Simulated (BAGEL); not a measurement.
# UHF/3-21G (density fitting with qzvpp-jkfit) run of BSiH3BrO (SMILES [SiH3]O[B]Br)

Aim: the vertical doublet–quartet gap of BSiH3BrO at UHF/3-21G (density fitting with qzvpp-jkfit), from 2 runs. 

Program for the calculation: BAGEL 1.2.2.

5 further runs of the same task are left out: 4 that didn't finish, 1 set aside as unsound or not needed.

### Step 1. Starting point

BSiH3BrO: 7 atoms, total charge 0, spin state doublet. As SMILES, `[SiH3]O[B]Br`. Geometry: relaxed at PBE0-D4/def2-TZVP. This is one conformer, not always the lowest.

Bond lengths: Si1–O2 1.677 Å, O2–B3 1.316 Å, B3–Br4 1.934 Å, Si1–H5 1.480 Å, Si1–H6 1.478 Å, Si1–H7 1.480 Å. Angles: Si1–O2–B3 135.5°, O2–B3–Br4 124.7°, O2–Si1–H5 109.0°, O2–Si1–H6 105.7°, O2–Si1–H7 109.0°, H5–Si1–H6 111.0°, H5–Si1–H7 111.0°, H6–Si1–H7 111.0°.

### Step 2. The energy at UHF/3-21G (density fitting with qzvpp-jkfit)

Contents of calc.json:

```json
{ "bagel": [

{
  "title": "molecule",
  "basis": "3-21g",
  "df_basis": "qzvpp-jkfit",
  "angstrom": "true",
  "geometry": [
    { "atom": "Si", "xyz": [    0.147400,    0.893500,   -0.014600 ] },
    { "atom": "O", "xyz": [   -0.619900,   -0.365400,    0.784800 ] },
    { "atom": "B", "xyz": [   -0.696600,   -1.669600,    0.627000 ] },
    { "atom": "Br", "xyz": [    0.183400,   -2.661900,   -0.781100 ] },
    { "atom": "H", "xyz": [   -0.341600,    0.946500,   -1.410800 ] },
    { "atom": "H", "xyz": [   -0.221300,    2.120300,    0.722900 ] },
    { "atom": "H", "xyz": [    1.610000,    0.668700,    0.026100 ] }
  ]
},
{ "title": "uhf", "nopen": 1 },
{ "title": "print", "file": "orbitals.molden", "orbitals": "true" }

]}
```

Run with:

```sh
$ BAGEL_NUM_THREADS=1 BAGEL calc.json > calc.out
```

The program printed:

```text
* using 1 threads per process

  ===============================================================
  ===============================================================

  *** Geometry ***

  { "atom" : "Si", "xyz" : [      0.278546,      1.688470,     -0.027590 ] },
  { "atom" : "O", "xyz" : [     -1.171441,     -0.690506,      1.483057 ] },
  { "atom" : "B", "xyz" : [     -1.316383,     -3.155087,      1.184858 ] },
  { "atom" : "Br", "xyz" : [      0.346576,     -5.030262,     -1.476065 ] },
  { "atom" : "H", "xyz" : [     -0.645530,      1.788626,     -2.666026 ] },
  { "atom" : "H", "xyz" : [     -0.418196,      4.006786,      1.366083 ] },
  { "atom" : "H", "xyz" : [      3.042459,      1.263660,      0.049322 ] },

  Number of auxiliary basis functions:      600

  Since a DF basis is specified, we compute 2- and 3-index integrals:
    o Being stored without compression. Storage requirement is 0.017 GB

  Number of basis functions:       59
  Number of electrons      :       65

    * METHOD: MOLECULE                             0.30

  *** Open-shell HF ***

  === Nuclear Repulsion ===
   271.7536500683

      * DIIS with orbital gradients will be used.

  === UHF iteration (3-21g) ===
      0      -2948.11106797          0.03702081           0.16
      1      -2948.19395885          0.02557922           0.15
      2      -2948.21720673          0.01710588           0.15
      3      -2948.23315875          0.00110637           0.15
      4      -2948.23398047          0.00043281           0.15
      5      -2948.23413368          0.00014689           0.15
      6      -2948.23417164          0.00003761           0.15
      7      -2948.23417682          0.00001366           0.15
      8      -2948.23417803          0.00000476           0.15
      9      -2948.23417815          0.00000251           0.15
     10      -2948.23417817          0.00000090           0.15
     11      -2948.23417818          0.00000030           0.15
     12      -2948.23417818          0.00000018           0.15
     13      -2948.23417818          0.00000009           0.15
     14      -2948.23417818          0.00000005           0.16
     15      -2948.23417818          0.00000002           0.16
     16      -2948.23417818          0.00000001           0.16
     17      -2948.23417818          0.00000001           0.15
    * SCF iteration converged.

    * S^2 (UHF) is 0.7548

    * Permanent dipole moment:
           (   -0.185110,    -0.976341,     0.057324) a.u.

    * METHOD: UHF                                  2.96

    * METHOD: PRINT                                0.01

  ===============================================================
```

It took 3.6 s on 1 thread of Arm Neoverse V1, shared host; peak memory 0.12 GiB.

### Step 3. The quartet, same level

Contents of job.json:

```json
{ "bagel": [

{
  "title": "molecule",
  "basis": "3-21g",
  "df_basis": "qzvpp-jkfit",
  "angstrom": "true",
  "geometry": [
    { "atom": "Si", "xyz": [    0.147400,    0.893500,   -0.014600 ] },
    { "atom": "O", "xyz": [   -0.619900,   -0.365400,    0.784800 ] },
    { "atom": "B", "xyz": [   -0.696600,   -1.669600,    0.627000 ] },
    { "atom": "Br", "xyz": [    0.183400,   -2.661900,   -0.781100 ] },
    { "atom": "H", "xyz": [   -0.341600,    0.946500,   -1.410800 ] },
    { "atom": "H", "xyz": [   -0.221300,    2.120300,    0.722900 ] },
    { "atom": "H", "xyz": [    1.610000,    0.668700,    0.026100 ] }
  ]
},
{ "title": "uhf", "nopen": 3 },
{ "title": "print", "file": "orbitals.molden", "orbitals": "true" }

]}
```

Run with:

```sh
$ BAGEL_NUM_THREADS=1 BAGEL job.json > job.out
```

The program printed:

```text
* using 1 threads per process

  ===============================================================
  ===============================================================

  *** Geometry ***

  { "atom" : "Si", "xyz" : [      0.278546,      1.688470,     -0.027590 ] },
  { "atom" : "O", "xyz" : [     -1.171441,     -0.690506,      1.483057 ] },
  { "atom" : "B", "xyz" : [     -1.316383,     -3.155087,      1.184858 ] },
  { "atom" : "Br", "xyz" : [      0.346576,     -5.030262,     -1.476065 ] },
  { "atom" : "H", "xyz" : [     -0.645530,      1.788626,     -2.666026 ] },
  { "atom" : "H", "xyz" : [     -0.418196,      4.006786,      1.366083 ] },
  { "atom" : "H", "xyz" : [      3.042459,      1.263660,      0.049322 ] },

  Number of auxiliary basis functions:      600

  Since a DF basis is specified, we compute 2- and 3-index integrals:
    o Being stored without compression. Storage requirement is 0.017 GB

  Number of basis functions:       59
  Number of electrons      :       65

    * METHOD: MOLECULE                             0.31

  *** Open-shell HF ***

  === Nuclear Repulsion ===
   271.7536500683

      * DIIS with orbital gradients will be used.

  === UHF iteration (3-21g) ===
      0      -2947.69752307          0.03947639           0.16
      1      -2947.79903684          0.04218953           0.15
      2      -2947.85753746          0.03577818           0.15
      3      -2947.94774611          0.00497594           0.16
      4      -2947.96405425          0.00375196           0.15
      5      -2947.97712985          0.00120825           0.15
      6      -2947.97796891          0.00042796           0.15
      7      -2947.97829378          0.00024163           0.15
      8      -2947.97845561          0.00030137           0.15
      9      -2947.97833303          0.00022621           0.15
     10      -2947.97831898          0.00014744           0.15
     11      -2947.97836890          0.00008206           0.15
     12      -2947.97839151          0.00006382           0.15
     13      -2947.97839894          0.00005119           0.15
     14      -2947.97840160          0.00002091           0.15
     15      -2947.97840361          0.00001456           0.15
     16      -2947.97840563          0.00000922           0.15
     17      -2947.97840596          0.00000288           0.15
     18      -2947.97840597          0.00000215           0.15
     19      -2947.97840598          0.00000205           0.15
     20      -2947.97840598          0.00000205           0.15
     21      -2947.97840598          0.00000205           0.15
     22      -2947.97840598          0.00000204           0.15
     23      -2947.97840598          0.00000204           0.15
     24      -2947.97840598          0.00000204           0.15
     25      -2947.97840598          0.00000204           0.15
     26      -2947.97840598          0.00000203           0.15
     27      -2947.97840598          0.00000202           0.15
     28      -2947.97840598          0.00000201           0.15
     29      -2947.97840598          0.00000202           0.15
     30      -2947.97840598          0.00000202           0.15
     31      -2947.97840598          0.00000199           0.15
     32      -2947.97840598          0.00000197           0.15
     33      -2947.97840597          0.00000195           0.15
     34      -2947.97840597          0.00000195           0.15
     35      -2947.97840597          0.00000194           0.15
     36      -2947.97840597          0.00000194           0.15
     37      -2947.97840597          0.00000194           0.15
     38      -2947.97840596          0.00000194           0.15
     39      -2947.97840596          0.00000193           0.15
     40      -2947.97840596          0.00000194           0.15
     41      -2947.97840596          0.00000193           0.15
     42      -2947.97840596          0.00000193           0.15
     43      -2947.97840596          0.00000192           0.15
     44      -2947.97840595          0.00000189           0.15
     45      -2947.97840593          0.00000188           0.15
     46      -2947.97840590          0.00000178           0.15
     47      -2947.97840590          0.00000179           0.15
     48      -2947.97840590          0.00000181           0.15
     49      -2947.97840589          0.00000184           0.15
     50      -2947.97840588          0.00000181           0.15
     51      -2947.97840589          0.00000181           0.16
     52      -2947.97840588          0.00000175           0.15
     53      -2947.97840586          0.00000151           0.16
     54      -2947.97840582          0.00000107           0.15
     55      -2947.97840578          0.00000061           0.16
     56      -2947.97840578          0.00000029           0.15
     57      -2947.97840578          0.00000017           0.15
     58      -2947.97840578          0.00000008           0.15
     59      -2947.97840578          0.00000003           0.15
     60      -2947.97840578          0.00000003           0.16
     61      -2947.97840578          0.00000002           0.15
     62      -2947.97840578          0.00000002           0.16
     63      -2947.97840578          0.00000001           0.15
     64      -2947.97840578          0.00000001           0.16
    * SCF iteration converged.

    * S^2 (UHF) is 3.7673

    * Permanent dipole moment:
           (   -0.695140,    -1.823398,     0.582241) a.u.

    * METHOD: UHF                                 10.15

    * METHOD: PRINT                                0.01

  ===============================================================
```

Wall time 11 s (1 thread of Arm Neoverse V1, shared host); peak memory 0.12 GiB.

### Step 4. Results

Level: UHF/3-21G (density fitting with qzvpp-jkfit).

| quantity | value |
| --- | --- |
| doublet: total energy | -2948.23418 Eh |
| doublet: dipole moment | 2.53 D |
| doublet: ⟨S²⟩ | 0.755 |
| quartet: total energy | -2947.97841 Eh |
| quartet: dipole moment | 5.18 D |
| quartet: ⟨S²⟩ | 3.767 |
| vertical energy of the quartet above the doublet | 6.960 eV |

What this shows: At this shape the quartet lies 6.96 eV (160 kcal/mol) above the doublet.
